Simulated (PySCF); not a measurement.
# CH₇GeNS: core binding energies at several levels of theory

Aim: compute the core binding energies of CH₇GeNS (`C[NH][GeH2][SH]`) at several levels, and see how far they spread and what each costs.

Computed with PySCF 2.14.0, with density-fitted response routines of our own, on a single molecule in the gas phase. Atoms count from 0, in the outputs and in this text.

## Step 1: The starting structure

11 atoms, charge 0, multiplicity 1; geometry from: GFN2-xTB. The atoms were then displaced at random by about 0.01 Å, so the start is not that level's minimum.

Bonds of the start (Å): C0–N1 1.45, N1–Ge2 1.80, Ge2–S3 2.26, C0–H4 1.08, C0–H5 1.12, C0–H6 1.07, N1–H7 1.01, Ge2–H8 1.50, Ge2–H9 1.51, S3–H10 1.32.

## Step 2: Relaxing the molecule at PBE0-D3(BJ)/def2-SVP

What the job is given:

```
{"job": {"xc": "PBE0", "basis": "def2-SVP", "d3": "d3bj", "grid": 1, "shake": 0.01, "kind": "geom"}, "charge": 0, "multiplicity": 1}
C     -1.529830    -0.394660     0.271960
N     -0.612010     0.402350    -0.520310
Ge     1.044130     0.772190     0.072180
S      2.371280    -0.999810     0.513600
H     -1.441380    -0.095330     1.304330
H     -2.573070    -0.132290    -0.048420
H     -1.386300    -1.452680     0.185100
H     -0.681810     0.202180    -1.507860
H      1.677670     1.647000    -0.965690
H      0.897250     1.492100     1.396590
H      2.272200    -1.466880    -0.717140
```

Command:

```sh
OMP_NUM_THREADS=1 python probes_run.py task.json out
```

One launch serves the whole session: the jobs run in the order shown.

Standard output:

```text
step   0  E = -2571.31903421  max force = 0.031010
step   1  E = -2571.32234461  max force = 0.008168
step   2  E = -2571.32278308  max force = 0.002527
step   3  E = -2571.32283172  max force = 0.000545
step   4  E = -2571.32286885  max force = 0.001398
step   5  E = -2571.32289507  max force = 0.001760
step   6  E = -2571.32291486  max force = 0.001048
step   7  E = -2571.32291870  max force = 0.000320
optimisation converged
```

It took 37 s on 1 thread of Arm Neoverse V2, shared host; peak memory 0.48 GiB.

Relaxation path:

```
step  energy from step 0 (eV)  largest force component (eV/Å)
   0                   0.0000                          1.5946
   1                  -0.0901                          0.4200
   2                  -0.1020                          0.1299
   3                  -0.1033                          0.0280
   4                  -0.1043                          0.0719
   5                  -0.1051                          0.0905
   6                  -0.1056                          0.0539
   7                  -0.1057                          0.0165
```

Distances of close pairs at the start and the end, largest changes first:

```
  bond  before (Å)  after (Å)  change (Å)
Ge2–H8       1.498      1.537      +0.039
 C0–H6       1.071      1.108      +0.037
S3–H10       1.320      1.351      +0.031
N1–Ge2       1.797      1.824      +0.027
 C0–H4       1.079      1.102      +0.024
Ge2–H9       1.515      1.535      +0.021
 C0–H5       1.122      1.102      -0.020
Ge2–S3       2.257      2.245      -0.012
```

The next job starts from the end point, and lists it.

```
                         at the end point                value
  point group (found at 0.08 Å tolerance)                   C1
rotational constants (GHz, main isotopes)  5.304, 2.299, 1.742
                        dipole moment (D)                 1.87
```

## Step 3: X-ray photoelectron lines: SCAN, X2C

What the job is given:

```
{"job": {"kind": "xps"}, "charge": 0, "multiplicity": 1}
C     -1.468655    -0.449138     0.386968
N     -0.608225     0.388381    -0.419069
Ge     1.112199     0.702689     0.099904
S      2.334154    -1.149750     0.439416
H     -1.433246    -0.117491     1.437568
H     -2.516933    -0.354535     0.060205
H     -1.203346    -1.524609     0.378511
H     -0.711880     0.214571    -1.414554
H      1.754584     1.567135    -0.996719
H      1.085456     1.361099     1.486539
H      2.396271    -1.481042    -0.868771
```

With the program's defaults for keys left out, this is: delta-SCF UKS SCAN, pcX-2 on the ionised atom, pcseg-1 elsewhere, spin-free X2C.

Standard output:

```text
ground state, core basis on atom 0 (C), 139 functions
  cycle   1  E = -2590.14784892  |g| = 4.81e-01
  cycle   2  E = -2590.04766471  |g| = 7.83e-01
  cycle   3  E = -2590.20399977  |g| = 1.17e-01
  cycle   4  E = -2590.20718412  |g| = 4.77e-02
  cycle   5  E = -2590.20783803  |g| = 1.00e-02
  cycle   6  E = -2590.20787094  |g| = 3.03e-03
  cycle   7  E = -2590.20787542  |g| = 1.10e-03
  cycle   8  E = -2590.20787485  |g| = 2.49e-04
  E(ground) = -2590.35930491 Eh
hole in C 1s of atom 0
  cycle   1  E = -2578.93737992  |g| = 1.50e+00
  cycle   2  E = -2576.75250252  |g| = 2.36e+00
  cycle   3  E = -2579.06618740  |g| = 8.33e-01
  cycle   4  E = -2579.39999324  |g| = 4.56e-01
  cycle   5  E = -2579.48729215  |g| = 1.20e-01
  cycle   6  E = -2579.49268036  |g| = 4.02e-02
  cycle   7  E = -2579.49357290  |g| = 1.24e-02
  cycle   8  E = -2579.49366885  |g| = 6.04e-03
  cycle   9  E = -2579.49369372  |g| = 2.09e-03
  cycle  10  E = -2579.49369767  |g| = 1.09e-03
  cycle  11  E = -2579.49369594  |g| = 4.06e-04
  E(ion) = -2579.64399563 Eh   <S^2> = 0.7706   hole on atom = 1.000   binding energy = 291.578 eV
ground state, core basis on atom 1 (N), 139 functions
  cycle   1  E = -2590.22336442  |g| = 7.41e-02
  cycle   2  E = -2590.22335790  |g| = 2.05e-02
  cycle   3  E = -2590.22334602  |g| = 2.17e-02
  cycle   4  E = -2590.22345603  |g| = 2.99e-03
  cycle   5  E = -2590.22345677  |g| = 1.06e-03
  cycle   6  E = -2590.22345844  |g| = 1.37e-04
  E(ground) = -2590.37356388 Eh
hole in N 1s of atom 1
  cycle   1  E = -2574.64088596  |g| = 1.87e+00
  cycle   2  E = -2572.92092252  |g| = 2.49e+00
  cycle   3  E = -2575.13666307  |g| = 6.00e-01
  cycle   4  E = -2575.20877625  |g| = 4.59e-01
  cycle   5  E = -2575.35655297  |g| = 1.11e-01
  cycle   6  E = -2575.36289669  |g| = 2.70e-02
  cycle   7  E = -2575.36334394  |g| = 1.05e-02
  cycle   8  E = -2575.36341434  |g| = 2.01e-03
  cycle   9  E = -2575.36341922  |g| = 8.41e-04
  cycle  10  E = -2575.36341812  |g| = 2.91e-04
  E(ion) = -2575.51217346 Eh   <S^2> = 0.7659   hole on atom = 1.000   binding energy = 404.399 eV
ground state, core basis on atom 3 (S), 150 functions
  cycle   1  E = -2590.35347817  |g| = 4.05e-01
  cycle   2  E = -2590.35336342  |g| = 4.07e-02
  cycle   3  E = -2590.35271159  |g| = 6.05e-02
  cycle   4  E = -2590.35385391  |g| = 8.90e-03
  cycle   5  E = -2590.35386451  |g| = 5.85e-03
  cycle   6  E = -2590.35387049  |g| = 4.50e-04
  E(ground) = -2590.49137635 Eh
hole in S 1s of atom 3
  cycle   1  E = -2498.12560812  |g| = 5.08e+00
  cycle   2  E = -2496.78798713  |g| = 2.51e+00
  cycle   3  E = -2488.04761390  |g| = 3.19e+00
  cycle   4  E = -2499.29050219  |g| = 3.38e-01
  cycle   5  E = -2499.33329605  |g| = 1.63e-01
  cycle   6  E = -2499.34515609  |g| = 7.11e-02
  cycle   7  E = -2499.34717770  |g| = 2.54e-02
  cycle   8  E = -2499.34747409  |g| = 9.14e-03
  cycle   9  E = -2499.34752097  |g| = 2.02e-03
  cycle  10  E = -2499.34752433  |g| = 6.62e-04
  cycle  11  E = -2499.34752408  |g| = 2.01e-04
  E(ion) = -2499.47738892 Eh   <S^2> = 0.7515   hole on atom = 1.000   binding energy = 2476.617 eV
hole in S 2p of atom 3
  cycle   1  E = -2583.68479077  |g| = 1.53e+00
  cycle   2  E = -2582.07065396  |g| = 1.75e+00
  cycle   3  E = -2583.46552912  |g| = 1.08e+00
  cycle   4  E = -2584.09487114  |g| = 2.10e-01
  cycle   5  E = -2584.12759101  |g| = 9.09e-02
  cycle   6  E = -2584.13185467  |g| = 3.31e-02
  cycle   7  E = -2584.13239203  |g| = 1.13e-02
  cycle   8  E = -2584.13245576  |g| = 2.97e-03
  cycle   9  E = -2584.13245912  |g| = 1.03e-03
  cycle  10  E = -2584.13246061  |g| = 4.06e-04
  E(ion) = -2584.27694971 Eh   <S^2> = 0.7530   hole on atom = 1.001   binding energy = 169.103 eV
  2p3/2 = 168.848 eV   2p1/2 = 170.093 eV
```

Run time: 19 s. Hardware: 1 thread of Arm Neoverse V2, shared host; peak memory 0.52 GiB.

The holes in one table. −ε is the ground-state orbital energy:

```
     hole  stands for                  environment  ΔSCF (eV; 2p as the shell's mean)  −ε (eV)   ⟨S²⟩
C1s on C0          C0    methyl carbon bonded to N                             291.58    274.3  0.771
N1s on N1          N1  nitrogen bonded to C, Ge, H                             404.40    385.9  0.766
S1s on S3          S3       sulfur bonded to Ge, H                            2476.62   2414.7  0.751
S2p on S3          S3       sulfur bonded to Ge, H                             169.26    157.8  0.753
```

With the spin-orbit splitting: S3 2p3/2 168.85, 2p1/2 170.09 eV. The table gives each 2p level as the mean over the whole 2p shell (two parts 2p3/2, one part 2p1/2), which differs a little from the single hole in the log.

## Step 4: X-ray photoelectron lines: B3LYP, X2C

Same as in step 3 but for these lines:

```diff
@@ -1,2 +1,2 @@
-{"job": {"kind": "xps"}, "charge": 0, "multiplicity": 1}
+{"job": {"kind": "xps", "xc": "B3LYP"}, "charge": 0, "multiplicity": 1}
 C     -1.468655    -0.449138     0.386968
```

Level: delta-SCF UKS B3LYP, pcX-2 on the ionised atom, pcseg-1 elsewhere, spin-free X2C.

Standard output:

```text
ground state, core basis on atom 0 (C), 139 functions
  cycle   1  E = -2590.29780214  |g| = 4.23e-01
  cycle   2  E = -2590.25065172  |g| = 6.14e-01
  cycle   3  E = -2590.34410508  |g| = 8.63e-02
  cycle   4  E = -2590.34576217  |g| = 3.01e-02
  cycle   5  E = -2590.34602200  |g| = 4.67e-03
  cycle   6  E = -2590.34602528  |g| = 1.01e-03
  cycle   7  E = -2590.34602684  |g| = 2.20e-04
  E(ground) = -2590.35012344 Eh
hole in C 1s of atom 0
  cycle   1  E = -2579.07894122  |g| = 1.51e+00
  cycle   2  E = -2578.16494035  |g| = 1.95e+00
  cycle   3  E = -2579.55848835  |g| = 3.57e-01
  cycle   4  E = -2579.59450385  |g| = 2.54e-01
  cycle   5  E = -2579.62690658  |g| = 5.43e-02
  cycle   6  E = -2579.62814703  |g| = 1.25e-02
  cycle   7  E = -2579.62823431  |g| = 3.50e-03
  cycle   8  E = -2579.62824325  |g| = 1.55e-03
  cycle   9  E = -2579.62824456  |g| = 5.85e-04
  cycle  10  E = -2579.62824537  |g| = 1.99e-04
  E(ion) = -2579.63231231 Eh   <S^2> = 0.7604   hole on atom = 1.000   binding energy = 291.646 eV
ground state, core basis on atom 1 (N), 139 functions
  cycle   1  E = -2590.36018549  |g| = 5.43e-02
  cycle   2  E = -2590.36005111  |g| = 3.28e-02
  cycle   3  E = -2590.36008705  |g| = 3.01e-02
  cycle   4  E = -2590.36027817  |g| = 1.78e-03
  cycle   5  E = -2590.36027895  |g| = 3.39e-04
  E(ground) = -2590.36444147 Eh
hole in N 1s of atom 1
  cycle   1  E = -2574.78931703  |g| = 1.88e+00
  cycle   2  E = -2573.95247254  |g| = 2.19e+00
  cycle   3  E = -2575.43058967  |g| = 3.84e-01
  cycle   4  E = -2575.47071307  |g| = 2.11e-01
  cycle   5  E = -2575.50140180  |g| = 4.49e-02
  cycle   6  E = -2575.50256090  |g| = 5.32e-03
  cycle   7  E = -2575.50257614  |g| = 2.33e-03
  cycle   8  E = -2575.50257959  |g| = 7.06e-04
  cycle   9  E = -2575.50258116  |g| = 2.88e-04
  E(ion) = -2575.50667019 Eh   <S^2> = 0.7596   hole on atom = 1.000   binding energy = 404.301 eV
ground state, core basis on atom 3 (S), 150 functions
  cycle   1  E = -2590.47969225  |g| = 2.24e-01
  cycle   2  E = -2590.47968695  |g| = 4.79e-02
  cycle   3  E = -2590.47942204  |g| = 5.13e-02
  cycle   4  E = -2590.47997481  |g| = 1.18e-02
  cycle   5  E = -2590.48000620  |g| = 1.45e-03
  cycle   6  E = -2590.48000654  |g| = 1.49e-04
  E(ground) = -2590.48410165 Eh
hole in S 1s of atom 3
  cycle   1  E = -2498.33286491  |g| = 5.14e+00
  cycle   2  E = -2497.25195104  |g| = 2.52e+00
  cycle   3  E = -2493.96145397  |g| = 2.62e+00
  cycle   4  E = -2499.51543007  |g| = 2.08e-01
  cycle   5  E = -2499.53007618  |g| = 1.53e-01
  cycle   6  E = -2499.54154551  |g| = 4.95e-02
  cycle   7  E = -2499.54263133  |g| = 1.40e-02
  cycle   8  E = -2499.54272055  |g| = 3.79e-03
  cycle   9  E = -2499.54272728  |g| = 1.14e-03
  cycle  10  E = -2499.54272850  |g| = 3.92e-04
  E(ion) = -2499.54685878 Eh   <S^2> = 0.7516   hole on atom = 1.000   binding energy = 2474.528 eV
hole in S 2p of atom 3
  cycle   1  E = -2583.83898014  |g| = 1.52e+00
  cycle   2  E = -2583.07352702  |g| = 1.60e+00
  cycle   3  E = -2583.97538327  |g| = 7.54e-01
  cycle   4  E = -2584.26371364  |g| = 1.41e-01
  cycle   5  E = -2584.27164457  |g| = 6.87e-02
  cycle   6  E = -2584.27414205  |g| = 1.59e-02
  cycle   7  E = -2584.27426858  |g| = 4.54e-03
  cycle   8  E = -2584.27428041  |g| = 9.16e-04
  cycle   9  E = -2584.27427866  |g| = 3.28e-04
  E(ion) = -2584.27848085 Eh   <S^2> = 0.7519   hole on atom = 1.001   binding energy = 168.864 eV
  2p3/2 = 168.563 eV   2p1/2 = 169.792 eV
```

Wall time 26 s (1 thread of Arm Neoverse V2, shared host); peak memory 0.56 GiB.

Binding energies by hole, beside the orbital energy of the ground state; the difference holds orbital relaxation and, for a density functional, its self-interaction error:

```
     hole  stands for                  environment  ΔSCF (eV; 2p as the shell's mean)  −ε (eV)   ⟨S²⟩
C1s on C0          C0    methyl carbon bonded to N                             291.65    277.7  0.760
N1s on N1          N1  nitrogen bonded to C, Ge, H                             404.30    389.6  0.760
S1s on S3          S3       sulfur bonded to Ge, H                            2474.53   2424.9  0.752
S2p on S3          S3       sulfur bonded to Ge, H                             168.97    160.1  0.752
```

With the spin-orbit splitting: S3 2p3/2 168.56, 2p1/2 169.79 eV. The table gives each 2p level as the mean over the whole 2p shell (two parts 2p3/2, one part 2p1/2), which differs a little from the single hole in the log.

## Step 5: Core holes by ΔSCF: PBE0, X2C

Same as in step 4 but for these lines:

```diff
@@ -1,2 +1,2 @@
-{"job": {"kind": "xps", "xc": "B3LYP"}, "charge": 0, "multiplicity": 1}
+{"job": {"kind": "xps", "xc": "PBE0"}, "charge": 0, "multiplicity": 1}
 C     -1.468655    -0.449138     0.386968
```

With the program's defaults for keys left out, this is: delta-SCF UKS PBE0, pcX-2 on the ionised atom, pcseg-1 elsewhere, spin-free X2C.

Standard output:

```text
ground state, core basis on atom 0 (C), 139 functions
  cycle   1  E = -2589.71325810  |g| = 3.72e-01
  cycle   2  E = -2589.69324296  |g| = 4.77e-01
  cycle   3  E = -2589.75065465  |g| = 6.59e-02
  cycle   4  E = -2589.75154293  |g| = 2.58e-02
  cycle   5  E = -2589.75173332  |g| = 3.77e-03
  cycle   6  E = -2589.75173539  |g| = 8.53e-04
  cycle   7  E = -2589.75173712  |g| = 1.92e-04
  E(ground) = -2589.75499945 Eh
hole in C 1s of atom 0
  cycle   1  E = -2578.50728142  |g| = 1.51e+00
  cycle   2  E = -2578.01248441  |g| = 1.68e+00
  cycle   3  E = -2579.02100466  |g| = 2.72e-01
  cycle   4  E = -2579.05085108  |g| = 8.77e-02
  cycle   5  E = -2579.05451340  |g| = 4.04e-02
  cycle   6  E = -2579.05531240  |g| = 7.17e-03
  cycle   7  E = -2579.05534451  |g| = 2.50e-03
  cycle   8  E = -2579.05534746  |g| = 1.23e-03
  cycle   9  E = -2579.05535124  |g| = 4.21e-04
  E(ion) = -2579.05859002 Eh   <S^2> = 0.7635   hole on atom = 1.000   binding energy = 291.064 eV
ground state, core basis on atom 1 (N), 139 functions
  cycle   1  E = -2589.76679590  |g| = 7.38e-02
  cycle   2  E = -2589.76671329  |g| = 2.94e-02
  cycle   3  E = -2589.76666312  |g| = 3.34e-02
  cycle   4  E = -2589.76689471  |g| = 2.43e-03
  cycle   5  E = -2589.76689697  |g| = 3.28e-04
  E(ground) = -2589.77017285 Eh
hole in N 1s of atom 1
  cycle   1  E = -2574.20993611  |g| = 1.88e+00
  cycle   2  E = -2573.59221277  |g| = 2.05e+00
  cycle   3  E = -2574.86992703  |g| = 3.47e-01
  cycle   4  E = -2574.90811699  |g| = 1.54e-01
  cycle   5  E = -2574.92387556  |g| = 3.57e-02
  cycle   6  E = -2574.92463584  |g| = 4.07e-03
  cycle   7  E = -2574.92464528  |g| = 1.87e-03
  cycle   8  E = -2574.92465020  |g| = 7.08e-04
  cycle   9  E = -2574.92464934  |g| = 2.59e-04
  E(ion) = -2574.92784559 Eh   <S^2> = 0.7618   hole on atom = 1.000   binding energy = 403.880 eV
ground state, core basis on atom 3 (S), 150 functions
  cycle   1  E = -2589.88619595  |g| = 2.78e-01
  cycle   2  E = -2589.88608324  |g| = 4.90e-02
  cycle   3  E = -2589.88563589  |g| = 6.28e-02
  cycle   4  E = -2589.88650509  |g| = 7.22e-03
  cycle   5  E = -2589.88651433  |g| = 1.02e-03
  cycle   6  E = -2589.88651741  |g| = 1.13e-04
  E(ground) = -2589.88987216 Eh
hole in S 1s of atom 3
  cycle   1  E = -2497.76216526  |g| = 5.13e+00
  cycle   2  E = -2497.42075955  |g| = 2.32e+00
  cycle   3  E = -2497.33329540  |g| = 1.69e+00
  cycle   4  E = -2498.95103646  |g| = 2.06e-01
  cycle   5  E = -2498.96532014  |g| = 1.20e-01
  cycle   6  E = -2498.97211517  |g| = 2.41e-02
  cycle   7  E = -2498.97237138  |g| = 8.79e-03
  cycle   8  E = -2498.97241027  |g| = 1.65e-03
  cycle   9  E = -2498.97241227  |g| = 7.29e-04
  cycle  10  E = -2498.97241245  |g| = 2.30e-04
  E(ion) = -2498.97581350 Eh   <S^2> = 0.7517   hole on atom = 1.000   binding energy = 2473.898 eV
hole in S 2p of atom 3
  cycle   1  E = -2583.25217540  |g| = 1.51e+00
  cycle   2  E = -2583.08643826  |g| = 1.27e+00
  cycle   3  E = -2583.56297583  |g| = 4.92e-01
  cycle   4  E = -2583.67833363  |g| = 1.42e-01
  cycle   5  E = -2583.68645745  |g| = 4.25e-02
  cycle   6  E = -2583.68741594  |g| = 6.57e-03
  cycle   7  E = -2583.68743972  |g| = 1.74e-03
  cycle   8  E = -2583.68744110  |g| = 4.59e-04
  E(ion) = -2583.69090429 Eh   <S^2> = 0.7522   hole on atom = 1.001   binding energy = 168.683 eV
  2p3/2 = 168.379 eV   2p1/2 = 169.604 eV
```

Wall time 25 s (1 thread of Arm Neoverse V2, shared host); peak memory 0.56 GiB.

The holes in one table. −ε is the ground-state orbital energy:

```
     hole  stands for                  environment  ΔSCF (eV; 2p as the shell's mean)  −ε (eV)   ⟨S²⟩
C1s on C0          C0    methyl carbon bonded to N                             291.06    279.0  0.764
N1s on N1          N1  nitrogen bonded to C, Ge, H                             403.88    391.5  0.762
S1s on S3          S3       sulfur bonded to Ge, H                            2473.90   2429.5  0.752
S2p on S3          S3       sulfur bonded to Ge, H                             168.79    161.2  0.752
```

With the spin-orbit splitting: S3 2p3/2 168.38, 2p1/2 169.60 eV. The table gives each 2p level as the mean over the whole 2p shell (two parts 2p3/2, one part 2p1/2), which differs a little from the single hole in the log.

[end of part 1 of 3]
